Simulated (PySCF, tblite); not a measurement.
# C11H10S: changes of charge, part 3 of 3

tblite 0.8.0 and PySCF 2.14.0. Atoms count from 0. Earlier steps stand in the parts before.

## 17. Single point (C11H10S): wB97X-D3(BJ)/6-31G*

Geometry: PBE0-D3(BJ)/def2-SVP, that of another charge or spin state.

What the job is given:

```
{"job": {"kind": "sp", "xc": "wB97X", "basis": "6-31G*", "d3": "d3bj", "grid": 1}, "charge": 0, "multiplicity": 1}
C      3.712687    -0.996565    -0.945898
S      3.301709    -0.187087     0.602481
C      1.611581     0.068458     0.576084
C      1.058385     0.701498     1.729034
C     -0.283934     0.942051     1.790726
C     -1.160538     0.574391     0.719925
C     -2.536880     0.813507     0.767725
C     -3.358712     0.440315    -0.298866
C     -2.824759    -0.181717    -1.440451
C     -1.469632    -0.430933    -1.515840
C     -0.607092    -0.060759    -0.441598
C      0.768522    -0.305165    -0.498037
H      3.479405    -0.350831    -1.803939
H      4.798689    -1.155984    -0.903031
H      3.210687    -1.970658    -1.027883
H      1.714580     0.987513     2.554044
H     -0.708898     1.425814     2.673384
H     -2.970246     1.296077     1.646747
H     -4.432041     0.635741    -0.242892
H     -3.482782    -0.465794    -2.263615
H     -1.042712    -0.914112    -2.397964
H      1.180498    -0.788889    -1.385030
```

Output:

```text
final grid: 88016 points
cycle   1  E = -823.5450697009  dE =  2.849e+00  |g| = 3.404e-01  |ddm| = 4.911e+00
cycle   2  E = -823.5831591014  dE = -3.809e-02  |g| = 1.748e-01  |ddm| = 8.451e-01
cycle   3  E = -823.5899386602  dE = -6.780e-03  |g| = 7.306e-02  |ddm| = 2.789e-01
cycle   4  E = -823.5914431289  dE = -1.504e-03  |g| = 2.212e-02  |ddm| = 1.169e-01
cycle   5  E = -823.5915864867  dE = -1.434e-04  |g| = 5.152e-03  |ddm| = 3.216e-02
cycle   6  E = -823.5915983149  dE = -1.183e-05  |g| = 1.839e-03  |ddm| = 9.759e-03
cycle   7  E = -823.5916008052  dE = -2.490e-06  |g| = 7.610e-04  |ddm| = 4.639e-03
cycle   8  E = -823.5916012459  dE = -4.406e-07  |g| = 3.475e-04  |ddm| = 1.940e-03
cycle   9  E = -823.5916013294  dE = -8.350e-08  |g| = 9.954e-05  |ddm| = 8.379e-04
cycle  10  E = -823.5916013368  dE = -7.472e-09  |g| = 4.094e-05  |ddm| = 2.335e-04
converged SCF energy = -823.5916013368
```

Run time: 16 s. Hardware: 1 thread of Arm Neoverse V1, shared host; peak memory 1.2 GiB.

## 18. Single point (C₁₁H₁₀S+ (doublet), CS[C]1C=c2ccccc2=C[CH+]1): wB97X-D3(BJ)/6-31G*

Geometry: PBE0-D3(BJ)/def2-SVP.

Settings changed since step 17:

```diff
@@ -1,2 +1,2 @@
-{"job": {"kind": "sp", "xc": "wB97X", "basis": "6-31G*", "d3": "d3bj", "grid": 1}, "charge": 0, "multiplicity": 1}
+{"job": {"kind": "sp", "xc": "wB97X", "basis": "6-31G*", "d3": "d3bj", "grid": 1}, "charge": 1, "multiplicity": 2}
 C      3.712687    -0.996565    -0.945898
```

Output:

```text
final grid: 88016 points
cycle   1  E = -823.3128742452  dE = -1.596e-02  |g| = 1.231e-01  |ddm| = 4.413e-01
cycle   2  E = -823.3151874260  dE = -2.313e-03  |g| = 1.142e-01  |ddm| = 2.700e-01
cycle   3  E = -823.3223959271  dE = -7.209e-03  |g| = 1.759e-02  |ddm| = 1.335e-01
cycle   4  E = -823.3227193090  dE = -3.234e-04  |g| = 7.809e-03  |ddm| = 2.420e-02
cycle   5  E = -823.3229466372  dE = -2.273e-04  |g| = 4.835e-03  |ddm| = 2.715e-02
cycle   6  E = -823.3230198753  dE = -7.324e-05  |g| = 2.659e-03  |ddm| = 1.445e-02
cycle   7  E = -823.3230613630  dE = -4.149e-05  |g| = 1.653e-03  |ddm| = 1.359e-02
cycle   8  E = -823.3230742993  dE = -1.294e-05  |g| = 1.035e-03  |ddm| = 7.293e-03
cycle   9  E = -823.3230805673  dE = -6.268e-06  |g| = 5.540e-04  |ddm| = 5.869e-03
cycle  10  E = -823.3230824342  dE = -1.867e-06  |g| = 3.900e-04  |ddm| = 2.813e-03
cycle  11  E = -823.3230834724  dE = -1.038e-06  |g| = 2.371e-04  |ddm| = 2.344e-03
cycle  12  E = -823.3230839696  dE = -4.972e-07  |g| = 1.426e-04  |ddm| = 1.687e-03
cycle  13  E = -823.3230841742  dE = -2.045e-07  |g| = 1.081e-04  |ddm| = 1.052e-03
cycle  14  E = -823.3230842937  dE = -1.195e-07  |g| = 7.276e-05  |ddm| = 8.935e-04
cycle  15  E = -823.3230843566  dE = -6.289e-08  |g| = 4.760e-05  |ddm| = 7.560e-04
cycle  16  E = -823.3230843821  dE = -2.551e-08  |g| = 2.891e-05  |ddm| = 5.550e-04
cycle  17  E = -823.3230843881  dE = -5.994e-09  |g| = 1.892e-05  |ddm| = 2.387e-04
converged SCF energy = -823.3230843881
```

It took 37 s on 1 thread of Arm Neoverse V1, shared host; peak memory 1.2 GiB.

## 19. Single point (C11H10S): wB97X-D3(BJ)/6-31G* in dichloromethane

Geometry: PBE0-D3(BJ)/def2-SVP.

What the job is given:

```
{"job": {"kind": "sp", "xc": "wB97X", "basis": "6-31G*", "d3": "d3bj", "grid": 1, "solvent": "dichloromethane"}, "charge": 0, "multiplicity": 1}
C      3.711054    -0.997657    -0.925912
S      3.357602    -0.178706     0.633640
C      1.617078     0.066302     0.568802
C      1.046827     0.695092     1.712689
C     -0.300021     0.937154     1.777299
C     -1.165851     0.571608     0.712167
C     -2.561592     0.808826     0.751502
C     -3.369173     0.441115    -0.301006
C     -2.808741    -0.181424    -1.439041
C     -1.455866    -0.425024    -1.505186
C     -0.597684    -0.057861    -0.436716
C      0.800263    -0.299281    -0.482033
H      3.457066    -0.360193    -1.785661
H      4.794021    -1.181286    -0.930112
H      3.187629    -1.961931    -1.004937
H      1.698090     0.982507     2.542175
H     -0.725105     1.419790     2.661188
H     -2.988095     1.290896     1.635180
H     -4.444428     0.629170    -0.259841
H     -3.455871    -0.470382    -2.270641
H     -1.023757    -0.906936    -2.386207
H      1.206175    -0.781837    -1.372261
```

Output:

```text
final grid: 88016 points
cycle   1  E = -823.6044315012  dE = -7.750e-04  |g| = 1.731e-02  |ddm| = 1.436e-01
cycle   2  E = -823.6045099929  dE = -7.849e-05  |g| = 1.054e-02  |ddm| = 4.300e-02
cycle   3  E = -823.6045403110  dE = -3.032e-05  |g| = 2.503e-03  |ddm| = 1.292e-02
cycle   4  E = -823.6045430391  dE = -2.728e-06  |g| = 9.494e-04  |ddm| = 6.691e-03
cycle   5  E = -823.6045434133  dE = -3.742e-07  |g| = 1.990e-04  |ddm| = 2.360e-03
cycle   6  E = -823.6045434308  dE = -1.754e-08  |g| = 7.264e-05  |ddm| = 3.813e-04
cycle   7  E = -823.6045434361  dE = -5.303e-09  |g| = 2.925e-05  |ddm| = 2.487e-04
converged SCF energy = -823.6045434361
```

Run time: 15 s. Hardware: 1 thread of Arm Neoverse V1, shared host; peak memory 1.2 GiB.

## 20. Single point (C11H10S+ (doublet), CS[C]1C=c2ccccc2=C[CH+]1): wB97X-D3(BJ)/6-31G* in dichloromethane

Geometry: PBE0-D3(BJ)/def2-SVP.

What the job is given:

```
{"job": {"kind": "sp", "xc": "wB97X", "basis": "6-31G*", "d3": "d3bj", "grid": 1, "solvent": "dichloromethane"}, "charge": 1, "multiplicity": 2}
C      3.712687    -0.996565    -0.945898
S      3.301709    -0.187087     0.602481
C      1.611581     0.068458     0.576084
C      1.058385     0.701498     1.729034
C     -0.283934     0.942051     1.790726
C     -1.160538     0.574391     0.719925
C     -2.536880     0.813507     0.767725
C     -3.358712     0.440315    -0.298866
C     -2.824759    -0.181717    -1.440451
C     -1.469632    -0.430933    -1.515840
C     -0.607092    -0.060759    -0.441598
C      0.768522    -0.305165    -0.498037
H      3.479405    -0.350831    -1.803939
H      4.798689    -1.155984    -0.903031
H      3.210687    -1.970658    -1.027883
H      1.714580     0.987513     2.554044
H     -0.708898     1.425814     2.673384
H     -2.970246     1.296077     1.646747
H     -4.432041     0.635741    -0.242892
H     -3.482782    -0.465794    -2.263615
H     -1.042712    -0.914112    -2.397964
H      1.180498    -0.788889    -1.385030
```

Output:

```text
final grid: 88016 points
cycle   1  E = -823.3894972007  dE = -5.299e-04  |g| = 1.256e-02  |ddm| = 8.818e-02
cycle   2  E = -823.3895588913  dE = -6.169e-05  |g| = 9.133e-03  |ddm| = 2.616e-02
cycle   3  E = -823.3896132727  dE = -5.438e-05  |g| = 2.290e-03  |ddm| = 1.069e-02
cycle   4  E = -823.3896242350  dE = -1.096e-05  |g| = 1.317e-03  |ddm| = 6.027e-03
cycle   5  E = -823.3896298692  dE = -5.634e-06  |g| = 8.509e-04  |ddm| = 3.758e-03
cycle   6  E = -823.3896354701  dE = -5.601e-06  |g| = 6.369e-04  |ddm| = 4.802e-03
cycle   7  E = -823.3896400974  dE = -4.627e-06  |g| = 3.967e-04  |ddm| = 6.372e-03
cycle   8  E = -823.3896412836  dE = -1.186e-06  |g| = 2.566e-04  |ddm| = 2.843e-03
cycle   9  E = -823.3896420662  dE = -7.826e-07  |g| = 1.822e-04  |ddm| = 2.636e-03
cycle  10  E = -823.3896423803  dE = -3.141e-07  |g| = 1.344e-04  |ddm| = 1.474e-03
cycle  11  E = -823.3896425619  dE = -1.816e-07  |g| = 8.939e-05  |ddm| = 1.207e-03
cycle  12  E = -823.3896426920  dE = -1.301e-07  |g| = 5.116e-05  |ddm| = 1.306e-03
cycle  13  E = -823.3896427217  dE = -2.979e-08  |g| = 3.077e-05  |ddm| = 5.564e-04
cycle  14  E = -823.3896427316  dE = -9.824e-09  |g| = 1.910e-05  |ddm| = 4.012e-04
converged SCF energy = -823.3896427316
```

Run time: 34 s. Hardware: 1 thread of Arm Neoverse V1, shared host; peak memory 1.2 GiB.

## 21. Changes of charge: wB97X-D3(BJ)/6-31G*

This step combines the energies above: geometries from PBE0-D3(BJ)/def2-SVP, zero-point and thermal terms from GFN2-xTB.

What the job is given:

```
{"job": {"kind": "rx", "dirs": [1], "geom": {"xc": "PBE0", "basis": "def2-SVP", "d3": "d3bj", "grid": 1}, "level": {"xc": "wB97X", "basis": "6-31G*", "d3": "d3bj", "grid": 1, "solvents": ["dichloromethane"]}}, "charge": 0, "multiplicity": 1}
C      3.711054    -0.997657    -0.925912
S      3.357602    -0.178706     0.633640
C      1.617078     0.066302     0.568802
C      1.046827     0.695092     1.712689
C     -0.300021     0.937154     1.777299
C     -1.165851     0.571608     0.712167
C     -2.561592     0.808826     0.751502
C     -3.369173     0.441115    -0.301006
C     -2.808741    -0.181424    -1.439041
C     -1.455866    -0.425024    -1.505186
C     -0.597684    -0.057861    -0.436716
C      0.800263    -0.299281    -0.482033
H      3.457066    -0.360193    -1.785661
H      4.794021    -1.181286    -0.930112
H      3.187629    -1.961931    -1.004937
H      1.698090     0.982507     2.542175
H     -0.725105     1.419790     2.661188
H     -2.988095     1.290896     1.635180
H     -4.444428     0.629170    -0.259841
H     -3.455871    -0.470382    -2.270641
H     -1.023757    -0.906936    -2.386207
H      1.206175    -0.781837    -1.372261
```

Output (the driver's rows laid out field by field):

```text
ionisation and electron attachment, wB97X-D3(BJ)/6-31G* // PBE0-D3(BJ)/def2-SVP

row 1
  change                  oxidation
  charge                  1
  multiplicity            2
  vertical_ev             7.569
  vertical_s2             0.79
  formula                 C11H10S
  smiles                  CS[C]1C=c2ccccc2=C[CH+]1
  kept                    yes
  pieces                  1
  point_group             Cs
  adiabatic_electronic_ev 7.443
  adiabatic_ev            7.4102
  free_energy_ev          7.3894
  s2                      0.796
  bonds_moved             1 2 1.759 1.71; 2 11 1.38 1.416; 10 11 1.419 1.398; 6 7 1.377 1.397
  spin_on                 1 S 0.322; 11 C 0.262; 9 C 0.214; 7 C 0.211
  charge_moved            1 S 0.278; 11 C 0.098; 7 C 0.083
  vertical_back_ev        7.3067
  relaxation_parent_ev    0.1362
  relaxation_ion_ev       0.126
  reorganisation_ev       0.2622
  solution                solvent dichloromethane, absolute_potential_v 5.7942, solvation_parent_kj -20.83, solvation_ion_kj -174.75
```

Wall time 2.6 min (1 thread of Arm Neoverse V1, shared host); peak memory 1.2 GiB.

Energy taken up on oxidation, or given off on reduction (eV; adiabatic with zero-point energy):

```
                    change                   product  vertical  adiabatic  free energy  reorganisation  ⟨S²⟩
oxidation (multiplicity 2)  CS[C]1C=c2ccccc2=C[CH+]1      7.57       7.41         7.39            0.26  0.80
```

On oxidation to multiplicity 2 charge changes most on S1 (+0.28 e), C11 (+0.10 e), C7 (+0.08 e); the spin sits on S1 (0.32), C11 (0.26), C9 (0.21); the bond S1–C2 goes from 1.759 to 1.710 Å; the absolute potential is 5.79 V in dichloromethane.

## 22. What came out

This closing draws on all 3 parts.

| quantity | value |
| --- | --- |
| strongest single infrared mode (GFN2-xTB) | 3090 cm⁻¹, 98 km/mol |
| zero-point energy (GFN2-xTB) | 107.2 kcal/mol |
| point group | Cs |
| rotational constants (main isotopes) | 2.12, 0.49, 0.40 GHz |
| ionisation energy (wB97X-D3(BJ)/ma-def2-SVP) | vertical 7.79 eV, adiabatic 7.63 eV |
| ionisation energy (wB97X-D3(BJ)/6-31G*) | vertical 7.57 eV, adiabatic 7.41 eV |

All 60 modes are real, so the xTB geometry is a minimum. Unscaled tight-binding wavenumbers are off by several per cent, some by more. Its intensities can rank the bands wrongly. Relaxing lowered the energy by 0.063 eV in 3 steps; the close pair that moved most is C0–S1, from 1.814 to 1.797 Å (PBE0/def2-SVP). At wB97X-D3(BJ)/ma-def2-SVP, relaxation with the zero-point term after oxidation moves the energy taken up from 7.79 eV (vertical) to 7.63 eV (adiabatic, with zero-point energy).
